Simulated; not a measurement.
# interstitial Na in Y: molecular dynamics

The plan is to see whether the interstitial stays in its void or moves on. The start is relaxed first. Runs: 300 steps of 3 fs at constant energy, with velocities drawn for 1800 K; 300 steps of 2 fs at constant energy, with velocities drawn for 1260 K. The host cell (hcp) has 16 atoms; the extra atom is the last.

Method: DFT PBE+D3(BJ), plane waves, PAW, scalar-relativistic, no spin polarisation.

## 1. The starting structure

The cell holds 17 atoms (NaY16): a = 7.300 Å, b = 6.322 Å, c = 11.468 Å, α = 90.00°, β = 90.00°, γ = 90.00°.

The coordinates stand in the first input below.

## 2. Preparing the start

input.yaml

```yaml
accuracy: low
crystal:
  lattice:
    - [-3.65, -6.321985, 0.0]
    - [5.475, -3.160993, 0.0]
    - [0.0, 0.0, 11.4683]
  atoms:
    - { symbol: "Y", position: [0.75, 0.5, 0.0] }
    - { symbol: "Y", position: [0.5, 0.3333333, 0.25] }
    - { symbol: "Y", position: [0.75, 0.5, 0.5] }
    - { symbol: "Y", position: [0.5, 0.3333333, 0.75] }
    - { symbol: "Y", position: [0.5, 0.0, 0.0] }
    - { symbol: "Y", position: [0.25, 0.8333333, 0.25] }
    - { symbol: "Y", position: [0.5, 0.0, 0.5] }
    - { symbol: "Y", position: [0.25, 0.8333333, 0.75] }
    - { symbol: "Y", position: [0.25, 0.5, 0.0] }
    - { symbol: "Y", position: [0.0, 0.3333333, 0.25] }
    - { symbol: "Y", position: [0.25, 0.5, 0.5] }
    - { symbol: "Y", position: [0.0, 0.3333333, 0.75] }
    - { symbol: "Y", position: [0.0, 0.0, 0.0] }
    - { symbol: "Y", position: [0.75, 0.8333333, 0.25] }
    - { symbol: "Y", position: [0.0, 0.0, 0.5] }
    - { symbol: "Y", position: [0.75, 0.8333333, 0.75] }
    - { symbol: Na, position: [0.5052742, 0.6698322, 0.6282336] }
basis:
  ecutwfc: 420.0
kpoints:
  mp_grid: { grid: [2, 2, 1] }
hamiltonian:
  xc: pbe
  dispersion: d3bj
scf:
  occupations: { method: fermi_dirac, width: 0.15 }
  lower_state_search: "off"
relax:
  f_tol: 0.08
  max_steps: 25
  adjacent_minimum: "off"
```

Run with:

```
> dft run input.yaml --threads 2 --pin off --max-ram 5120MiB --backend cpu --events-out ev --progress --plain --runs-dir out
```

The log of the run:

```text
Warning: RAYON_NUM_THREADS=2 ignored (pool sized by the plan → 2); use --threads N
band count auto-derived: 116 (N_el = 185.0; filled up to band 93; 111 by the electrons, moments and atoms)
Engine: dft, x86_64-unknown-linux-gnu
Pseudopotentials: kind: paw
Pseudopotential: Y, paw, valence charge 11, recommended cutoff 420 eV (normal), Y.paw
Pseudopotential: Na, paw, valence charge 9, recommended cutoff 420 eV (normal), Na.paw
Functional definition: PBE
  parameter kappa = 0.804
  parameter beta = 0.06672455060314922
  exchange = pbe_x(kappa = kappa, mu = beta*pi^2/3)
  correlation = pbe_c(beta = beta)
Crystal: 17 atoms, lattice volume = 529.268 Å³
Basis set: ecut = 420 eV, 10335 PW (Γ), exchange–correlation on 100×90×160 points (8 copies of the dense FFT grid, shifted against one another)
Bands: 116, of which v1, the nominal top of the filled ones, is band 93 counted from 1 (92 counted from 0)
Symmetry: 1 space group operations
Space group: P1 (ITA 1), of the structure as read, at distance tolerance 8.1e-5 Å
k-points: 4
Non-local potential: Y, projectors of the file, l = 0: 3, l = 1: 2, l = 2: 2, l = 3: 1
Non-local potential: Na, projectors of the file, l = 0: 3, l = 1: 2, l = 2: 1
PAW form: soft (Blöchl's): semilocal exchange-correlation on the pseudo side does not see the compensation charge
PAW one-centre angular grid: Y, 590 points (default); XC on 64 Gauss nodes
PAW one-centre angular grid: Na, 110 points (default); XC on 64 Gauss nodes
Initial density: superposition of atomic densities (neutral atoms: chi_scale 0, normalization atom), corrected by the library's trained network
Initial wavefunctions: pseudopotential atomic-orbital guess
Functional: x = pbe(κ = 0.804, μ = 0.2195149727645171), c = pbe(β = 0.06672455060314922)
SCF iter   1: F=—  HF=-63066.587598 eV  |F-HF|=—  |Δ(HF+E_count)|=         —  Δρ=4.98e-3  dr2=1.84e0  ethr=1.77e-3  ⟨swp⟩=7.5  Hψ=2142  notcnv=0
preconditioner: auto → Kerker (q_TF=auto, 2.290 Å⁻¹)  [metal: Δε(μ)=0.004 eV  Ē_g=2.189 eV  σ=0.150 eV  W_gap=0.01  n_scr=116 (ndim 8)  ℏωp=11.3 eV  f_vac=0.000  D(μ)=32.62/eV (n_scr^D=324)]
SCF iter   2: F=—  HF=-63066.517014 eV  |F-HF|=—  |Δ(HF+E_count)|=   7.06e-2  Δρ=1.83e-3  dr2=4.26e-2  ethr=9.93e-4  ⟨swp⟩=1.0  Hψ=536  notcnv=0
SCF iter   3: F=—  HF=-63066.514746 eV  |F-HF|=—  |Δ(HF+E_count)|=   2.27e-3  Δρ=9.96e-4  dr2=8.70e-3  ethr=2.30e-5  ⟨swp⟩=2.0  Hψ=496  notcnv=0
SCF iter   4: F=—  HF=-63066.514740 eV  |F-HF|=—  |Δ(HF+E_count)|=   5.72e-6  Δρ=2.23e-4  dr2=5.84e-4  ethr=4.70e-6  ⟨swp⟩=2.0  Hψ=564  notcnv=0
iter 5 did not close the SCF: its close was put off for the readings that it lacked (scf_convergence_deferred on its scf_iter line)
SCF iter   5: F=-63066.514697 eV  HF=-63066.514713 eV  |F-HF|=1.63e-5  |Δ(HF+E_count)|=   2.69e-5  Δρ=5.90e-5  dr2=3.64e-5  ethr=3.16e-7  ⟨swp⟩=2.2  Hψ=608  notcnv=0
SCF iter   6: F=-63066.514710 eV  HF=-63066.514712 eV  |F-HF|=2.50e-6  |Δ(HF+E_count)|=   9.27e-7  Δρ=1.56e-5  dr2=3.76e-6  ethr=1.97e-8  ⟨swp⟩=2.0  Hψ=1383  notcnv=0
SCF 1 converged in 6 iterations: F = -63066.514710 eV  dr2 = 3.76e-6
relax step   1: F+E_penalty+E_count = -63066.51470966 eV  Δ(F+E_penalty+E_count) = +0.000e0 eV  max|allowed force component| = 2.357e0 eV/Å  Δτ_max = 0.0000 Å  (6 SCF iters, dr2 threshold 1.00e-4 eV, accepted)
Initial density: handed on by an earlier stage of this run
Initial wavefunctions: those handed on with the density
iter 1 solved again at ethr=3.02e-3 eV; its pass at ethr=3.10e-3 eV (dr2=5.59e0 eV) is discarded
SCF iter   1: F=—  HF=-63068.814638 eV  |F-HF|=—  |Δ(HF+E_count)|=         —  Δρ=9.97e-3  dr2=4.63e0  ethr=3.02e-3  ⟨swp⟩=1.2  Hψ=1530  notcnv=0
preconditioner: auto → Kerker (q_TF=auto, 2.290 Å⁻¹)  [metal: Δε(μ)=0.007 eV  Ē_g=2.206 eV  σ=0.150 eV  W_gap=0.01  n_scr=116 (ndim 8)  ℏωp=11.3 eV  f_vac=0.000  D(μ)=31.74/eV (n_scr^D=316)]
SCF iter   2: F=—  HF=-63068.468269 eV  |F-HF|=—  |Δ(HF+E_count)|=   3.46e-1  Δρ=4.70e-3  dr2=7.11e-1  ethr=2.51e-3  ⟨swp⟩=1.0  Hψ=464  notcnv=0
SCF iter   3: F=—  HF=-63068.375974 eV  |F-HF|=—  |Δ(HF+E_count)|=   9.23e-2  Δρ=1.30e-3  dr2=6.64e-2  ethr=3.85e-4  ⟨swp⟩=2.0  Hψ=550  notcnv=0
SCF iter   4: F=—  HF=-63068.369214 eV  |F-HF|=—  |Δ(HF+E_count)|=   6.76e-3  Δρ=4.48e-4  dr2=4.61e-3  ethr=3.59e-5  ⟨swp⟩=2.0  Hψ=527  notcnv=0
SCF iter   5: F=—  HF=-63068.368779 eV  |F-HF|=—  |Δ(HF+E_count)|=   4.35e-4  Δρ=1.94e-4  dr2=5.30e-4  ethr=2.49e-6  ⟨swp⟩=2.2  Hψ=633  notcnv=0
SCF iter   6: F=-63068.368655 eV  HF=-63068.368681 eV  |F-HF|=2.58e-5  |Δ(HF+E_count)|=   9.83e-5  Δρ=5.47e-5  dr2=3.89e-5  ethr=5.41e-8  ⟨swp⟩=2.5  Hψ=1448  notcnv=0
SCF 2 converged in 6 iterations: F = -63068.368655 eV  dr2 = 3.89e-5
relax step   2: F+E_penalty+E_count = -63068.36865518 eV  Δ(F+E_penalty+E_count) = -1.854e0 eV  max|allowed force component| = 7.741e-1 eV/Å  Δτ_max = 0.1993 Å  (6 SCF iters, dr2 threshold 1.00e-4 eV, accepted)
iter 1 solved again at ethr=1.14e-3 eV; its pass at ethr=3.10e-3 eV (dr2=2.11e0 eV) is discarded
SCF iter   1: F=—  HF=-63068.972143 eV  |F-HF|=—  |Δ(HF+E_count)|=         —  Δρ=5.89e-3  dr2=1.84e0  ethr=1.14e-3  ⟨swp⟩=1.0  Hψ=1506  notcnv=0
preconditioner: auto → Kerker (q_TF=auto, 2.290 Å⁻¹)  [metal: Δε(μ)=0.025 eV  Ē_g=2.207 eV  σ=0.150 eV  W_gap=0.04  n_scr=116 (ndim 8)  ℏωp=11.3 eV  f_vac=0.000  D(μ)=30.95/eV (n_scr^D=302)]
SCF iter   2: F=—  HF=-63068.866122 eV  |F-HF|=—  |Δ(HF+E_count)|=   1.06e-1  Δρ=2.90e-3  dr2=2.28e-1  ethr=9.97e-4  ⟨swp⟩=1.0  Hψ=464  notcnv=0
SCF iter   3: F=—  HF=-63068.837220 eV  |F-HF|=—  |Δ(HF+E_count)|=   2.89e-2  Δρ=9.61e-4  dr2=3.75e-2  ethr=1.23e-4  ⟨swp⟩=2.0  Hψ=538  notcnv=0
SCF iter   4: F=—  HF=-63068.834415 eV  |F-HF|=—  |Δ(HF+E_count)|=   2.81e-3  Δρ=2.84e-4  dr2=9.61e-4  ethr=2.03e-5  ⟨swp⟩=2.0  Hψ=510  notcnv=0
SCF iter   5: F=—  HF=-63068.833703 eV  |F-HF|=—  |Δ(HF+E_count)|=   7.12e-4  Δρ=1.14e-4  dr2=1.87e-4  ethr=5.19e-7  ⟨swp⟩=2.0  Hψ=635  notcnv=0
SCF iter   6: F=-63068.833665 eV  HF=-63068.833674 eV  |F-HF|=8.72e-6  |Δ(HF+E_count)|=   2.86e-5  Δρ=2.87e-5  dr2=1.23e-5  ethr=2.02e-8  ⟨swp⟩=3.0  Hψ=1437  notcnv=0
SCF 3 converged in 6 iterations: F = -63068.833665 eV  dr2 = 1.23e-5
relax step   3: F+E_penalty+E_count = -63068.83366516 eV  Δ(F+E_penalty+E_count) = -4.650e-1 eV  max|allowed force component| = 2.249e-1 eV/Å  Δτ_max = 0.1370 Å  (6 SCF iters, dr2 threshold 3.75e-5 eV, accepted)
iter 1 solved again at ethr=4.46e-4 eV; its pass at ethr=3.10e-3 eV (dr2=8.25e-1 eV) is discarded
SCF iter   1: F=—  HF=-63068.949030 eV  |F-HF|=—  |Δ(HF+E_count)|=         —  Δρ=5.08e-3  dr2=8.07e-1  ethr=4.46e-4  ⟨swp⟩=1.0  Hψ=1557  notcnv=0
preconditioner: auto → Kerker (q_TF=auto, 2.290 Å⁻¹)  [metal: Δε(μ)=0.068 eV  Ē_g=2.217 eV  σ=0.150 eV  W_gap=0.11  n_scr=116 (ndim 8)  ℏωp=11.3 eV  f_vac=0.000  D(μ)=29.02/eV (n_scr^D=278)]
SCF iter   2: F=—  HF=-63068.890113 eV  |F-HF|=—  |Δ(HF+E_count)|=   5.89e-2  Δρ=2.54e-3  dr2=9.98e-2  ethr=4.36e-4  ⟨swp⟩=1.0  Hψ=464  notcnv=0
SCF iter   3: F=—  HF=-63068.878108 eV  |F-HF|=—  |Δ(HF+E_count)|=   1.20e-2  Δρ=9.23e-4  dr2=1.22e-2  ethr=5.39e-5  ⟨swp⟩=2.0  Hψ=508  notcnv=0
SCF iter   4: F=—  HF=-63068.877149 eV  |F-HF|=—  |Δ(HF+E_count)|=   9.59e-4  Δρ=2.51e-4  dr2=1.48e-3  ethr=6.62e-6  ⟨swp⟩=2.0  Hψ=564  notcnv=0
SCF iter   5: F=—  HF=-63068.877098 eV  |F-HF|=—  |Δ(HF+E_count)|=   5.12e-5  Δρ=8.76e-5  dr2=9.40e-5  ethr=7.98e-7  ⟨swp⟩=1.8  Hψ=511  notcnv=0
SCF iter   6: F=—  HF=-63068.876412 eV  |F-HF|=—  |Δ(HF+E_count)|=   6.86e-4  Δρ=2.20e-5  dr2=1.02e-5  ethr=5.08e-8  ⟨swp⟩=3.0  Hψ=820  notcnv=0
SCF iter   7: F=—  HF=-63068.876412 eV  |F-HF|=—  |Δ(HF+E_count)|=   2.95e-7  Δρ=7.82e-6  dr2=3.71e-6  ethr=5.51e-9  ⟨swp⟩=1.5  Hψ=479  notcnv=0
SCF iter   8: F=-63068.876412 eV  HF=-63068.876412 eV  |F-HF|=1.23e-8  |Δ(HF+E_count)|=   1.15e-7  Δρ=1.92e-6  dr2=3.39e-8  ethr=5.41e-11  ⟨swp⟩=3.0  Hψ=1438  notcnv=0
SCF 4 converged in 8 iterations: F = -63068.876412 eV  dr2 = 3.39e-8
relax step   4: F+E_penalty+E_count = -63068.87641173 eV  Δ(F+E_penalty+E_count) = -4.275e-2 eV  max|allowed force component| = 2.051e-1 eV/Å  Δτ_max = 0.2000 Å  (8 SCF iters, accepted)
SCF iter   1: F=—  HF=-63068.988238 eV  |F-HF|=—  |Δ(HF+E_count)|=         —  Δρ=3.75e-3  dr2=1.31e0  ethr=8.16e-4  ⟨swp⟩=4.0  Hψ=842  notcnv=0
preconditioner: auto → Kerker (q_TF=auto, 2.290 Å⁻¹)  [metal: Δε(μ)=0.074 eV  Ē_g=2.214 eV  σ=0.150 eV  W_gap=0.12  n_scr=116 (ndim 8)  ℏωp=11.3 eV  f_vac=0.000  D(μ)=29.35/eV (n_scr^D=286)]
SCF iter   2: F=—  HF=-63068.938611 eV  |F-HF|=—  |Δ(HF+E_count)|=   4.96e-2  Δρ=1.40e-3  dr2=6.28e-2  ethr=7.06e-4  ⟨swp⟩=1.5  Hψ=538  notcnv=0
SCF iter   3: F=—  HF=-63068.932360 eV  |F-HF|=—  |Δ(HF+E_count)|=   6.25e-3  Δρ=6.38e-4  dr2=1.15e-2  ethr=3.39e-5  ⟨swp⟩=1.2  Hψ=465  notcnv=0
SCF iter   4: F=—  HF=-63068.930989 eV  |F-HF|=—  |Δ(HF+E_count)|=   1.37e-3  Δρ=1.28e-4  dr2=2.10e-4  ethr=6.23e-6  ⟨swp⟩=2.0  Hψ=563  notcnv=0
SCF iter   5: F=—  HF=-63068.930978 eV  |F-HF|=—  |Δ(HF+E_count)|=   1.12e-5  Δρ=5.56e-5  dr2=4.42e-5  ethr=1.14e-7  ⟨swp⟩=2.0  Hψ=623  notcnv=0
SCF iter   6: F=—  HF=-63068.930295 eV  |F-HF|=—  |Δ(HF+E_count)|=   6.83e-4  Δρ=1.57e-5  dr2=8.27e-6  ethr=2.39e-8  ⟨swp⟩=2.0  Hψ=530  notcnv=0
SCF iter   7: F=—  HF=-63068.930295 eV  |F-HF|=—  |Δ(HF+E_count)|=   3.63e-7  Δρ=5.68e-6  dr2=1.47e-6  ethr=4.47e-9  ⟨swp⟩=1.0  Hψ=464  notcnv=0
SCF iter   8: F=-63068.930295 eV  HF=-63068.930295 eV  |F-HF|=2.68e-8  |Δ(HF+E_count)|=   4.73e-8  Δρ=1.79e-6  dr2=4.29e-8  ethr=5.41e-11  ⟨swp⟩=3.0  Hψ=1442  notcnv=0
SCF 5 converged in 8 iterations: F = -63068.930295 eV  dr2 = 4.29e-8
relax step   5: F+E_penalty+E_count = -63068.93029488 eV  Δ(F+E_penalty+E_count) = -5.388e-2 eV  max|allowed force component| = 5.952e-2 eV/Å  Δτ_max = 0.0806 Å  (8 SCF iters, accepted)
SCF converged after 8 iterations
Free energy (F): -63068.930295 eV
Harris-Foulkes:  -63068.930295 eV  (|F-HF|=2.68e-8)
Internal energy: -63066.823089 eV  (E = F + TS)
E sigma→0 (E₀):  -63067.876692 eV
Entropy (-TS):   -2.107206 eV (-123.953 meV/atom)
Fermi energy:    9.516751 eV
--- Per-component energies (eV) ---
  E_band       = -2081.583614
  E_kinetic    = 5007.790251
  E_local      = -11049.263898  (includes V_loc(G=0)·N_el)
  E_nonlocal   = 920.416028
  E_hartree    = 3582.283181
  E_xc         = -2809.867653
  E_vxc        = -3232.104780  (∫ρ·V_xc dr)
  E_paw        = -45469.777982  (= ΣΔE_a)
  E_vpaw       = -892.990150  (= ΣTr[D̂ρ^β])
  E_aug_tail   = 0.000022  (compensation charges beyond the density's cutoff)
  E_ewald      = -13242.595347
  E_disp       = -5.807691  (pairwise vdW)
  E_smearing   = -2.107206  (= −TS)
  E_closure    = -0.000000  (closes the sum)
  Σ components = -63068.930295   (vs F -63068.930295, Δ=0.00e0)
--- Forces (eV/Å), atoms counted from 1 ---
  atom   1  Y     -0.01774006    -0.01948719    -0.00247635
  atom   2  Y     -0.00999718     0.00657383     0.01048009
  atom   3  Y      0.00188805    -0.01452421     0.01180577
  atom   4  Y      0.00875538    -0.00514757    -0.05688387
  atom   5  Y      0.01185995    -0.00566341    -0.01352477
  atom   6  Y      0.01005347     0.01931634     0.00158528
  atom   7  Y     -0.00989351     0.00646074     0.05952321
  atom   8  Y     -0.00479932     0.00907030    -0.00490516
  atom   9  Y      0.01227502     0.02072157    -0.00312699
  atom  10  Y      0.02862921    -0.01696484     0.05125790
  atom  11  Y      0.01254390     0.01182125     0.00283821
  atom  12  Y      0.03230879    -0.01701617    -0.03854367
  atom  13  Y     -0.03111715     0.01820770    -0.05003986
  atom  14  Y     -0.00734392    -0.02264060     0.00092721
  atom  15  Y     -0.02639046     0.01590260     0.03889376
  atom  16  Y     -0.01105611     0.00347594    -0.01241542
  atom  17  Na     0.00002449    -0.01010596     0.00460634
  max |Σ_I F_I| component: 1.69e-6 eV/Å
--- Relaxed structure (5 steps of the walk, 5 accepted, 0 SCFs on fresh bases) ---
  F+E_penalty+E_count = -63068.93029488 eV   max|allowed force component| = 5.952e-2 eV/Å
  atoms:
    - { symbol: Y, position: [0.7530962392639985, 0.49813126166167093, -0.005954173004131855] }
    - { symbol: Y, position: [0.5001931501067594, 0.3448611296352687, 0.23611628686323907] }
    - { symbol: Y, position: [0.7746013792677059, 0.4766826342520206, 0.47276228603326964] }
    - { symbol: Y, position: [0.499893056247844, 0.27728321596108435, 0.7635428610202505] }
    - { symbol: Y, position: [0.5001968432616027, -0.012036373093646024, 0.013444680565664013] }
    - { symbol: Y, position: [0.24723831133058438, 0.8345979774845728, 0.25544429354889914] }
    - { symbol: Y, position: [0.4999298755342877, 0.05291518513147675, 0.48520291940146903] }
    - { symbol: Y, position: [0.22361259023686297, 0.8580849384706879, 0.7773369622609417] }
    - { symbol: Y, position: [0.24713143767204596, 0.49831329785405665, -0.006052968931988073] }
    - { symbol: Y, position: [0.0005870137078880372, 0.31872955520475105, 0.2388723010461234] }
    - { symbol: Y, position: [0.2264367319852667, 0.47747562098664054, 0.4737168166942775] }
    - { symbol: Y, position: [-9.923359807742504e-5, 0.35118259267976565, 0.7357193039120951] }
    - { symbol: Y, position: [0.0006146219267575354, 0.015450151053816384, 0.012532936063692468] }
    - { symbol: Y, position: [0.7530053338583484, 0.8347526886692245, 0.25531905196223265] }
    - { symbol: Y, position: [-0.00012435348974688867, -0.016637549566562115, 0.5140752290368998] }
    - { symbol: Y, position: [0.7773461232909769, 0.8589091736512013, 0.7782901567647095] }
    - { symbol: Na, position: [0.5016150793968954, 0.6678030999639715, 0.6278646567623575] }
```

Wall time 11 s (2 threads of AMD EPYC 9R45 (Zen 5), shared host); peak memory 1.1 GiB.

Relaxation path:

| step | energy from step 1 (eV/cell) | largest force component (eV/Å) |
| --- | --- | --- |
| 1 | 0.0000 | 2.3574 |
| 2 | -1.8539 | 0.7741 |
| 3 | -2.3190 | 0.2249 |
| 4 | -2.3617 | 0.2051 |
| 5 | -2.4156 | 0.0595 |

Step 1 is the start.

Largest move: Y16, 0.41 Å.

[end of part 1 of 3]
